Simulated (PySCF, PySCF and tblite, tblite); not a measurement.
# C₆H₄ClFS: telling isomers apart by computed NMR, part 3 of 4

PySCF and tblite. Atoms count from 0. The steps go on from the part before.

## 17. Shieldings, isomer D, conformer 1: B97-2/pcSseg-1 in chloroform

Job settings and geometry (Å):

```
{"job": {"xc": "B97-2", "basis": "pcSseg-1", "solvent": "chloroform", "kind": "nmr", "pop": false}, "charge": 0, "multiplicity": 1}
C     -2.421268    -0.116734     1.146609
C     -1.689232    -0.197448     0.039748
C     -0.260554    -0.040922    -0.011908
C      0.536942    -0.114462    -1.121630
C      1.897643     0.086125    -0.826444
F      2.852404     0.056574    -1.764735
C      2.152825     0.312538     0.497108
Cl     3.670847     0.595435     1.227674
S      0.686823     0.280958     1.417392
H     -1.966300     0.078100     2.103721
H     -3.488848    -0.242081     1.129330
H     -2.154106    -0.393629    -0.917482
H      0.178435    -0.303967    -2.116319
```

The program printed:

```text
coarse grid: 13336 points
cycle   1  E = -1189.0100176321  dE =  1.653e+00  |g| = 5.336e-01  |ddm| = 3.941e+00
cycle   2  E = -1188.9375788656  dE =  7.244e-02  |g| = 8.047e-01  |ddm| = 1.215e+00
cycle   3  E = -1189.0650177304  dE = -1.274e-01  |g| = 1.269e-01  |ddm| = 8.348e-01
cycle   4  E = -1189.0684453635  dE = -3.428e-03  |g| = 5.103e-02  |ddm| = 1.551e-01
cycle   5  E = -1189.0690417526  dE = -5.964e-04  |g| = 1.535e-02  |ddm| = 5.396e-02
cycle   6  E = -1189.0690895739  dE = -4.782e-05  |g| = 4.847e-03  |ddm| = 1.818e-02
cycle   7  E = -1189.0690956533  dE = -6.079e-06  |g| = 1.252e-03  |ddm| = 6.082e-03
final grid: 123832 points
cycle   8  E = -1189.1112570195  dE = -5.841e-05  |g| = 9.017e-03  |ddm| = 5.009e-02
cycle   9  E = -1189.1112464738  dE =  1.055e-05  |g| = 1.168e-02  |ddm| = 1.568e-02
cycle  10  E = -1189.1112669786  dE = -2.050e-05  |g| = 1.568e-03  |ddm| = 1.067e-02
cycle  11  E = -1189.1112673481  dE = -3.695e-07  |g| = 6.650e-04  |ddm| = 1.978e-03
cycle  12  E = -1189.1112674643  dE = -1.161e-07  |g| = 1.237e-04  |ddm| = 7.557e-04
cycle  13  E = -1189.1112674677  dE = -3.390e-09  |g| = 3.094e-05  |ddm| = 1.411e-04
cycle  14  E = -1189.1112674678  dE = -1.849e-10  |g| = 1.172e-05  |ddm| = 4.572e-05
converged SCF energy = -1189.1112674678

GIAO shielding tensors (ppm)
atom      isotropic    diamagn.    paramagn.     s11        s22        s33       span
  0 C       68.384     255.231    -186.847    -36.944     76.293    165.802    202.746
  1 C       51.981     248.873    -196.892    -57.328     59.499    153.772    211.100
  2 C       40.911     263.759    -222.847    -27.226     17.536    132.424    159.650
  3 C       66.559     252.998    -186.440      5.587     50.229    143.859    138.272
  4 C       26.291     251.855    -225.564    -32.707     42.098     69.484    102.191
  5 F      311.719     470.506    -158.786    213.946    311.889    409.323    195.377
  6 C       64.922     262.159    -197.237     12.077     79.240    103.449     91.372
  7 Cl     778.994    1144.913    -365.919    555.062    818.582    963.338    408.276
  8 S      313.529    1057.119    -743.590    164.594    381.986    394.008    229.415
  9 H       25.757      31.600      -5.844     23.059     23.166     31.045      7.986
 10 H       26.242      27.751      -1.509     24.208     24.878     29.640      5.432
 11 H       24.877      30.544      -5.667     22.416     24.507     27.710      5.294
 12 H       24.942      31.573      -6.632     21.851     25.868     27.105      5.255
```

It took 48 s on 1 thread of Arm Neoverse N1, shared host.

This run: HOMO -6.23 eV, LUMO -1.66 eV; dipole 2.87 D.

## 18. Single-point energy, isomer D, conformer 1: B3LYP/def2-SVP in chloroform

The job, as its differences from that of step 17:

```diff
@@ -1,2 +1,2 @@
-{"job": {"xc": "B97-2", "basis": "pcSseg-1", "solvent": "chloroform", "kind": "nmr", "pop": false}, "charge": 0, "multiplicity": 1}
+{"job": {"xc": "B3LYP", "basis": "def2-SVP", "solvent": "chloroform", "kind": "sp"}, "charge": 0, "multiplicity": 1}
 C     -2.421268    -0.116734     1.146609
```

The program printed:

```text
coarse grid: 13336 points
cycle   1  E = -1188.5392960051  dE =  1.555e+00  |g| = 5.491e-01  |ddm| = 4.577e+00
cycle   2  E = -1188.4524901004  dE =  8.681e-02  |g| = 8.429e-01  |ddm| = 1.569e+00
cycle   3  E = -1188.5999599547  dE = -1.475e-01  |g| = 1.408e-01  |ddm| = 1.051e+00
cycle   4  E = -1188.6043800802  dE = -4.420e-03  |g| = 5.437e-02  |ddm| = 1.949e-01
cycle   5  E = -1188.6050718549  dE = -6.918e-04  |g| = 1.590e-02  |ddm| = 6.852e-02
cycle   6  E = -1188.6051246976  dE = -5.284e-05  |g| = 5.445e-03  |ddm| = 2.215e-02
cycle   7  E = -1188.6051326102  dE = -7.913e-06  |g| = 1.327e-03  |ddm| = 7.651e-03
final grid: 123832 points
cycle   8  E = -1188.7456823929  dE = -2.978e-05  |g| = 6.066e-03  |ddm| = 3.987e-02
cycle   9  E = -1188.7456692894  dE =  1.310e-05  |g| = 9.590e-03  |ddm| = 1.718e-02
cycle  10  E = -1188.7456911070  dE = -2.182e-05  |g| = 9.582e-04  |ddm| = 1.112e-02
cycle  11  E = -1188.7456913493  dE = -2.423e-07  |g| = 1.878e-04  |ddm| = 1.156e-03
cycle  12  E = -1188.7456913576  dE = -8.360e-09  |g| = 8.191e-05  |ddm| = 2.703e-04
cycle  13  E = -1188.7456913591  dE = -1.501e-09  |g| = 1.641e-05  |ddm| = 8.798e-05
cycle  14  E = -1188.7456913592  dE = -5.934e-11  |g| = 5.995e-06  |ddm| = 2.528e-05
converged SCF energy = -1188.7456913592
```

It took 20 s on 1 thread of Arm Neoverse N1, shared host.

In short: HOMO -6.05 eV, LUMO -1.56 eV; dipole 2.44 D.

## 19. Shieldings, isomer D, conformer 2: B97-2/pcSseg-1 in chloroform

Job settings and geometry (Å):

```
{"job": {"xc": "B97-2", "basis": "pcSseg-1", "solvent": "chloroform", "kind": "nmr", "pop": false}, "charge": 0, "multiplicity": 1}
C     -2.550580    -0.004257     0.397202
C     -1.526493    -0.823173     0.172593
C     -0.155687    -0.411855     0.013065
C      0.398272     0.839696     0.048291
C      1.789222     0.819917    -0.154884
F      2.532906     1.933363    -0.160448
C      2.312206    -0.429564    -0.345749
Cl     3.948337    -0.838244    -0.619506
S      1.063810    -1.624502    -0.275414
H     -2.425679     1.061017     0.479019
H     -3.551524    -0.381426     0.506243
H     -1.691068    -1.889393     0.096647
H     -0.148109     1.748906     0.211770
```

The program printed:

```text
coarse grid: 13336 points
cycle   1  E = -1189.0064581437  dE =  1.650e+00  |g| = 5.407e-01  |ddm| = 3.973e+00
cycle   2  E = -1188.9285223286  dE =  7.794e-02  |g| = 8.199e-01  |ddm| = 1.236e+00
cycle   3  E = -1189.0635005205  dE = -1.350e-01  |g| = 1.244e-01  |ddm| = 8.427e-01
cycle   4  E = -1189.0667485290  dE = -3.248e-03  |g| = 5.296e-02  |ddm| = 1.544e-01
cycle   5  E = -1189.0673953687  dE = -6.468e-04  |g| = 1.564e-02  |ddm| = 5.686e-02
cycle   6  E = -1189.0674463041  dE = -5.094e-05  |g| = 5.172e-03  |ddm| = 1.834e-02
cycle   7  E = -1189.0674532029  dE = -6.899e-06  |g| = 1.203e-03  |ddm| = 5.896e-03
final grid: 123832 points
cycle   8  E = -1189.1101789950  dE = -6.120e-05  |g| = 8.679e-03  |ddm| = 4.385e-02
cycle   9  E = -1189.1101702443  dE =  8.751e-06  |g| = 1.096e-02  |ddm| = 1.499e-02
cycle  10  E = -1189.1101877690  dE = -1.752e-05  |g| = 1.594e-03  |ddm| = 9.945e-03
cycle  11  E = -1189.1101881565  dE = -3.875e-07  |g| = 6.608e-04  |ddm| = 1.987e-03
cycle  12  E = -1189.1101882713  dE = -1.148e-07  |g| = 1.228e-04  |ddm| = 7.456e-04
cycle  13  E = -1189.1101882746  dE = -3.273e-09  |g| = 3.510e-05  |ddm| = 1.454e-04
cycle  14  E = -1189.1101882749  dE = -2.528e-10  |g| = 1.384e-05  |ddm| = 4.908e-05
converged SCF energy = -1189.1101882749

GIAO shielding tensors (ppm)
atom      isotropic    diamagn.    paramagn.     s11        s22        s33       span
  0 C       67.984     255.534    -187.550    -39.460     72.501    170.910    210.370
  1 C       54.476     249.295    -194.819    -57.217     64.556    156.090    213.307
  2 C       42.420     263.653    -221.233    -29.487     20.840    135.908    165.395
  3 C       72.801     253.244    -180.443      8.560     53.708    156.136    147.576
  4 C       25.385     250.960    -225.575    -32.029     39.786     68.396    100.425
  5 F      310.327     470.945    -160.618    212.200    311.208    407.573    195.373
  6 C       64.470     262.958    -198.488      9.848     78.973    104.589     94.741
  7 Cl     782.855    1144.732    -361.877    560.821    821.432    966.312    405.491
  8 S      287.884    1056.616    -768.732    145.776    354.310    363.565    217.789
  9 H       25.564      32.332      -6.768     23.143     23.351     30.197      7.054
 10 H       26.076      27.530      -1.454     23.891     24.783     29.554      5.663
 11 H       25.303      29.470      -4.168     22.040     24.029     29.839      7.799
 12 H       24.334      32.528      -8.194     20.357     26.228     26.416      6.059
```

Wall time 49 s (1 thread of Arm Neoverse N1, shared host).

This run: HOMO -6.22 eV, LUMO -1.64 eV; dipole 2.89 D.

## 20. Single-point energy, isomer D, conformer 2: B3LYP/def2-SVP in chloroform

The job, as its differences from that of step 19:

```diff
@@ -1,2 +1,2 @@
-{"job": {"xc": "B97-2", "basis": "pcSseg-1", "solvent": "chloroform", "kind": "nmr", "pop": false}, "charge": 0, "multiplicity": 1}
+{"job": {"xc": "B3LYP", "basis": "def2-SVP", "solvent": "chloroform", "kind": "sp"}, "charge": 0, "multiplicity": 1}
 C     -2.550580    -0.004257     0.397202
```

The program printed:

```text
coarse grid: 13336 points
cycle   1  E = -1188.5347848356  dE =  1.552e+00  |g| = 5.571e-01  |ddm| = 4.582e+00
cycle   2  E = -1188.4408484979  dE =  9.394e-02  |g| = 8.606e-01  |ddm| = 1.604e+00
cycle   3  E = -1188.5979293153  dE = -1.571e-01  |g| = 1.379e-01  |ddm| = 1.078e+00
cycle   4  E = -1188.6021066356  dE = -4.177e-03  |g| = 5.677e-02  |ddm| = 1.956e-01
cycle   5  E = -1188.6028658774  dE = -7.592e-04  |g| = 1.624e-02  |ddm| = 7.236e-02
cycle   6  E = -1188.6029222630  dE = -5.639e-05  |g| = 5.984e-03  |ddm| = 2.218e-02
cycle   7  E = -1188.6029317678  dE = -9.505e-06  |g| = 1.268e-03  |ddm| = 7.570e-03
final grid: 123832 points
cycle   8  E = -1188.7444744840  dE = -3.075e-05  |g| = 6.412e-03  |ddm| = 4.299e-02
cycle   9  E = -1188.7444606922  dE =  1.379e-05  |g| = 1.002e-02  |ddm| = 1.739e-02
cycle  10  E = -1188.7444841672  dE = -2.348e-05  |g| = 8.890e-04  |ddm| = 1.143e-02
cycle  11  E = -1188.7444843633  dE = -1.961e-07  |g| = 2.067e-04  |ddm| = 1.110e-03
cycle  12  E = -1188.7444843738  dE = -1.053e-08  |g| = 8.734e-05  |ddm| = 3.149e-04
cycle  13  E = -1188.7444843757  dE = -1.870e-09  |g| = 1.873e-05  |ddm| = 1.067e-04
cycle  14  E = -1188.7444843758  dE = -7.140e-11  |g| = 8.442e-06  |ddm| = 2.766e-05
converged SCF energy = -1188.7444843758
```

Wall time 19 s (1 thread of Arm Neoverse N1, shared host).

This run: HOMO -6.04 eV, LUMO -1.54 eV; dipole 2.45 D.

## 21. Boltzmann average, isomer D: properties at B97-2/pcSseg-1 in chloroform

Job settings and geometry (Å):

```
{"job": {"study": "conf", "smiles": "C=Cc1cc(F)c(Cl)s1", "search": {"seed": 5062, "n_embed": 60, "ff_keep": 14, "window": 2.5, "nmax": 3, "temps": [250, 298.15, 350], "t_ref": 298.15, "order": 0.0005}, "level": {"nmr": {"xc": "B97-2", "basis": "pcSseg-1", "solvent": "chloroform"}, "sp": {"xc": "B3LYP", "basis": "def2-SVP", "solvent": "chloroform"}}, "kind": "conf"}, "charge": 0, "multiplicity": 1}
C     -2.421268    -0.116734     1.146609
C     -1.689232    -0.197448     0.039748
C     -0.260554    -0.040922    -0.011908
C      0.536942    -0.114462    -1.121630
C      1.897643     0.086125    -0.826444
F      2.852404     0.056574    -1.764735
C      2.152825     0.312538     0.497108
Cl     3.670847     0.595435     1.227674
S      0.686823     0.280958     1.417392
H     -1.966300     0.078100     2.103721
H     -3.488848    -0.242081     1.129330
H     -2.154106    -0.393629    -0.917482
H      0.178435    -0.303967    -2.116319
```

The program printed:

```text
conformer  sym    E(xTB)   E(DFT)   G(298.15 K)  weight  dipole/D
    1     Cs      0.000    0.000    0.000   0.8217    2.444
    2     Cs      0.826    0.936    0.905   0.1783    2.450

mean shielding (ppm) by class
class atoms           250 K   298.15 K      350 K
  0 C  0             68.329     68.312     68.297
  1 C  1             52.323     52.426     52.519
  2 C  2             41.119      41.18     41.237
  3 C  3             67.415     67.671     67.906
  4 C  4             26.167      26.13     26.096
  5 F  5            311.528    311.471    311.419
  6 C  6              64.86     64.841     64.824
  7 Cl 7            779.524    779.682    779.827
  8 S  8            310.009    308.958    307.996
  9 H  9              25.73     25.722     25.715
 10 H  10            26.219     26.212     26.206
 11 H  11            24.936     24.953     24.969
 12 H  12            24.858     24.833      24.81
```

The search (ETKDG, MMFF94s, GFN2-xTB) embedded 60 structures, kept 2 distinct ones after the force field and 2 after xTB; 2 were carried on (window 2.5 kcal/mol at the search's own energies). Energies: B3LYP/def2-SVP in chloroform with D3(BJ).

The conformers at 298 K:

```tsv
no.	group	mirror pair	ΔE xTB	ΔE DFT	ΔG	weight (%)	μ (D)	C0–C1–C2–S8 (°)	A, B, C (GHz)
1	Cs	no	0.00	0.00	0.00	82.2	2.44	0	2.34, 0.80, 0.60
2	Cs	no	0.83	0.94	0.91	17.8	2.45	180	2.45, 0.76, 0.58
```

Energies in kcal/mol. ΔG holds xTB vibrations and rotation, symmetry numbers and mirror pairs.

Weights (%) by temperature:

```tsv
no.	250 K	298 K	350 K
1	86.3	82.2	78.4
2	13.7	17.8	21.6
```

Other ways of weighting, at the same temperature:

```tsv
scheme	1	2	mean μ (D)
DFT free energy	82	18	2.44
DFT energy, symmetry counted	83	17	2.44
DFT energy alone	83	17	2.44
xTB energy, symmetry counted	80	20	2.44
xTB free energy	79	21	2.44
lowest conformer only	100	0	2.44
equal weights	50	50	2.45
```

Shifts against references run at the same level (¹H TMS 31.80, ¹³C TMS 186.8 ppm of shielding), by class of atoms, at 298 K:

```tsv
atoms	environment	no. 1	no. 2	average
C4	aromatic carbon bearing fluorine	160.5	161.5	160.7
C2	substituted aromatic carbon next to the ring sulfur	145.9	144.4	145.7
C1	alkene CH	134.9	132.4	134.4
C6	aromatic carbon bearing chlorine	121.9	122.4	122.0
C3	aromatic CH	120.3	114.0	119.2
C0	terminal =CH2 carbon	118.5	118.9	118.5
H12	hydrogen on an aromatic CH	6.86	7.47	6.97
H11	hydrogen on an alkene CH	6.93	6.50	6.85
H9	hydrogen on a terminal =CH2 carbon	6.05	6.24	6.08
H10	hydrogen on a terminal =CH2 carbon	5.56	5.73	5.59
F5	aryl fluorine	311.7 (σ)	310.3 (σ)	311.5 (σ)
Cl7	chlorine bonded to C	779 (σ)	783 (σ)	780 (σ)
S8	aromatic ring sulfur	314 (σ)	288 (σ)	309 (σ)
```

Effective distances for nuclear Overhauser effects, ⟨r⁻⁶⟩^(−1/6) over all pairs of two classes (Å): H9···H10 1.83; H10···H11 2.44; H11···H12 2.70; H9···H11 3.06; H9···H12 3.15.

## 22. GFN2-xTB relaxation, isomer E, conformer 1

Job settings and geometry (Å):

```
{"job": {"xc": "GFN2-xTB", "basis": "xTB", "kind": "relax"}, "charge": 0, "multiplicity": 1}
F      0.591800     1.877600    -1.387600
C      0.835400     0.835200    -0.599200
C      2.169900     0.452400    -0.250500
C      2.161900    -0.635800     0.561400
S      0.577800    -1.187700     0.918000
C     -0.165000     0.044000    -0.044800
C     -1.563500     0.230600    -0.241300
C     -2.594600    -0.463500     0.245400
Cl    -2.630000    -1.837000     1.264900
H      3.049600     0.960600    -0.591100
H      3.012900    -1.159400     0.989200
H     -1.829600     1.066000    -0.877900
H     -3.621000    -0.182500    -0.004300
```

The program printed:

```text
step      E/eV     max force
  0    -744.85231    1.220
  1    -744.88508    0.513
  2    -744.89352    0.426
  3    -744.90394    0.351
  4    -744.91287    0.469
  5    -744.92075    0.326
  6    -744.92628    0.245
  7    -744.93065    0.222
  8    -744.93470    0.208
  9    -744.93867    0.195
 10    -744.94185    0.145
 11    -744.94379    0.119
 12    -744.94489    0.106
 13    -744.94569    0.089
 14    -744.94640    0.066
 15    -744.94711    0.071
 16    -744.94782    0.080
 17    -744.94863    0.088
 18    -744.94957    0.089
 19    -744.95044    0.081
 20    -744.95105    0.056
 21    -744.95148    0.073
 22    -744.95186    0.062
 23    -744.95220    0.052
 24    -744.95239    0.037
 25    -744.95239    0.037
 26    -744.95243    0.022
 27    -744.95246    0.009
 28    -744.95246    0.008
 29    -744.95247    0.006
 30    -744.95248    0.005
 31    -744.95248    0.004
```

The energy fell by 0.100 eV, and the atoms moved 0.08 Å (root mean square).

## 23. Shieldings, isomer E, conformer 1: B97-2/pcSseg-1 in chloroform

Job settings and geometry (Å):

```
{"job": {"xc": "B97-2", "basis": "pcSseg-1", "solvent": "chloroform", "kind": "nmr", "pop": false}, "charge": 0, "multiplicity": 1}
F      0.589224     1.880956    -1.389174
C      0.833990     0.829074    -0.589903
C      2.135040     0.431980    -0.238678
C      2.110769    -0.655750     0.576624
S      0.518482    -1.196331     0.916851
C     -0.177474     0.062491    -0.055957
C     -1.578828     0.266104    -0.265190
C     -2.588150    -0.450743     0.231908
Cl    -2.374498    -1.807733     1.257771
H      3.022187     0.933213    -0.578204
H      2.944611    -1.177029     1.001735
H     -1.821035     1.105092    -0.904139
H     -3.618705    -0.220836     0.018628
```

The program printed:

```text
coarse grid: 13336 points
cycle   1  E = -1189.0328886531  dE =  1.666e+00  |g| = 4.855e-01  |ddm| = 3.924e+00
cycle   2  E = -1189.0112393397  dE =  2.165e-02  |g| = 6.228e-01  |ddm| = 9.659e-01
cycle   3  E = -1189.0763241748  dE = -6.508e-02  |g| = 7.309e-02  |ddm| = 5.698e-01
cycle   4  E = -1189.0772243330  dE = -9.002e-04  |g| = 3.016e-02  |ddm| = 8.688e-02
cycle   5  E = -1189.0774170181  dE = -1.927e-04  |g| = 1.109e-02  |ddm| = 3.632e-02
cycle   6  E = -1189.0774453463  dE = -2.833e-05  |g| = 3.175e-03  |ddm| = 1.256e-02
cycle   7  E = -1189.0774476665  dE = -2.320e-06  |g| = 1.154e-03  |ddm| = 4.029e-03
final grid: 123832 points
cycle   8  E = -1189.1200596159  dE = -5.620e-05  |g| = 9.071e-03  |ddm| = 4.816e-02
cycle   9  E = -1189.1200469225  dE =  1.269e-05  |g| = 1.189e-02  |ddm| = 1.734e-02
cycle  10  E = -1189.1200698636  dE = -2.294e-05  |g| = 1.812e-03  |ddm| = 1.230e-02
cycle  11  E = -1189.1200704947  dE = -6.311e-07  |g| = 6.226e-04  |ddm| = 2.120e-03
cycle  12  E = -1189.1200705864  dE = -9.168e-08  |g| = 1.238e-04  |ddm| = 6.271e-04
cycle  13  E = -1189.1200705900  dE = -3.547e-09  |g| = 2.971e-05  |ddm| = 1.446e-04
cycle  14  E = -1189.1200705901  dE = -1.787e-10  |g| = 1.019e-05  |ddm| = 3.509e-05
converged SCF energy = -1189.1200705901

GIAO shielding tensors (ppm)
atom      isotropic    diamagn.    paramagn.     s11        s22        s33       span
  0 F      310.816     475.665    -164.850    202.263    308.821    421.363    219.099
  1 C       23.035     247.148    -224.112    -29.744     35.736     63.115     92.859
  2 C       67.349     254.894    -187.545     -4.090     51.569    154.569    158.659
  3 C       53.842     261.487    -207.645    -44.155     49.298    156.383    200.538
  4 S      314.066    1056.137    -742.071    175.419    345.487    421.292    245.874
  5 C       61.866     264.798    -202.932      7.558     40.092    137.948    130.390
  6 C       62.975     247.240    -184.266    -45.725     72.285    162.364    208.089
  7 C       61.742     251.398    -189.656    -15.393     79.647    120.972    136.365
  8 Cl     739.778    1148.045    -408.267    538.681    827.318    853.335    314.654
  9 H       24.629      29.438      -4.809     21.251     25.292     27.345      6.094
 10 H       24.417      30.334      -5.917     21.479     24.508     27.264      5.785
 11 H       24.358      29.726      -5.368     20.339     24.457     28.279      7.940
 12 H       25.413      27.356      -1.943     19.682     26.834     29.725     10.043
```

Run time: 46 s. Hardware: 1 thread of Arm Neoverse N1, shared host.

In short: HOMO -6.19 eV, LUMO -1.46 eV; dipole 0.92 D.

## 24. Single-point energy, isomer E, conformer 1: B3LYP/def2-SVP in chloroform

The job, as its differences from that of step 23:

```diff
@@ -1,2 +1,2 @@
-{"job": {"xc": "B97-2", "basis": "pcSseg-1", "solvent": "chloroform", "kind": "nmr", "pop": false}, "charge": 0, "multiplicity": 1}
+{"job": {"xc": "B3LYP", "basis": "def2-SVP", "solvent": "chloroform", "kind": "sp"}, "charge": 0, "multiplicity": 1}
 F      0.589224     1.880956    -1.389174
```

The program printed:

```text
coarse grid: 13336 points
cycle   1  E = -1188.5637219103  dE =  1.566e+00  |g| = 5.015e-01  |ddm| = 4.552e+00
cycle   2  E = -1188.5340496717  dE =  2.967e-02  |g| = 6.546e-01  |ddm| = 1.197e+00
cycle   3  E = -1188.6129218949  dE = -7.887e-02  |g| = 7.702e-02  |ddm| = 7.099e-01
cycle   4  E = -1188.6139917208  dE = -1.070e-03  |g| = 3.297e-02  |ddm| = 1.108e-01
cycle   5  E = -1188.6142404797  dE = -2.488e-04  |g| = 1.198e-02  |ddm| = 4.587e-02
cycle   6  E = -1188.6142750541  dE = -3.457e-05  |g| = 3.437e-03  |ddm| = 1.597e-02
cycle   7  E = -1188.6142780095  dE = -2.955e-06  |g| = 1.017e-03  |ddm| = 4.856e-03
final grid: 123832 points
cycle   8  E = -1188.7555674459  dE = -2.738e-05  |g| = 6.308e-03  |ddm| = 3.094e-02
cycle   9  E = -1188.7555560156  dE =  1.143e-05  |g| = 9.497e-03  |ddm| = 1.622e-02
cycle  10  E = -1188.7555766725  dE = -2.066e-05  |g| = 6.458e-04  |ddm| = 1.063e-02
cycle  11  E = -1188.7555767620  dE = -8.944e-08  |g| = 2.613e-04  |ddm| = 1.015e-03
cycle  12  E = -1188.7555767798  dE = -1.786e-08  |g| = 7.552e-05  |ddm| = 3.910e-04
cycle  13  E = -1188.7555767811  dE = -1.241e-09  |g| = 2.663e-05  |ddm| = 1.036e-04
cycle  14  E = -1188.7555767813  dE = -1.742e-10  |g| = 6.369e-06  |ddm| = 3.765e-05
converged SCF energy = -1188.7555767813
```

Run time: 19 s. Hardware: 1 thread of Arm Neoverse N1, shared host.

In short: HOMO -6.00 eV, LUMO -1.36 eV; dipole 0.60 D.

(Part 3 of 4 ends here.)
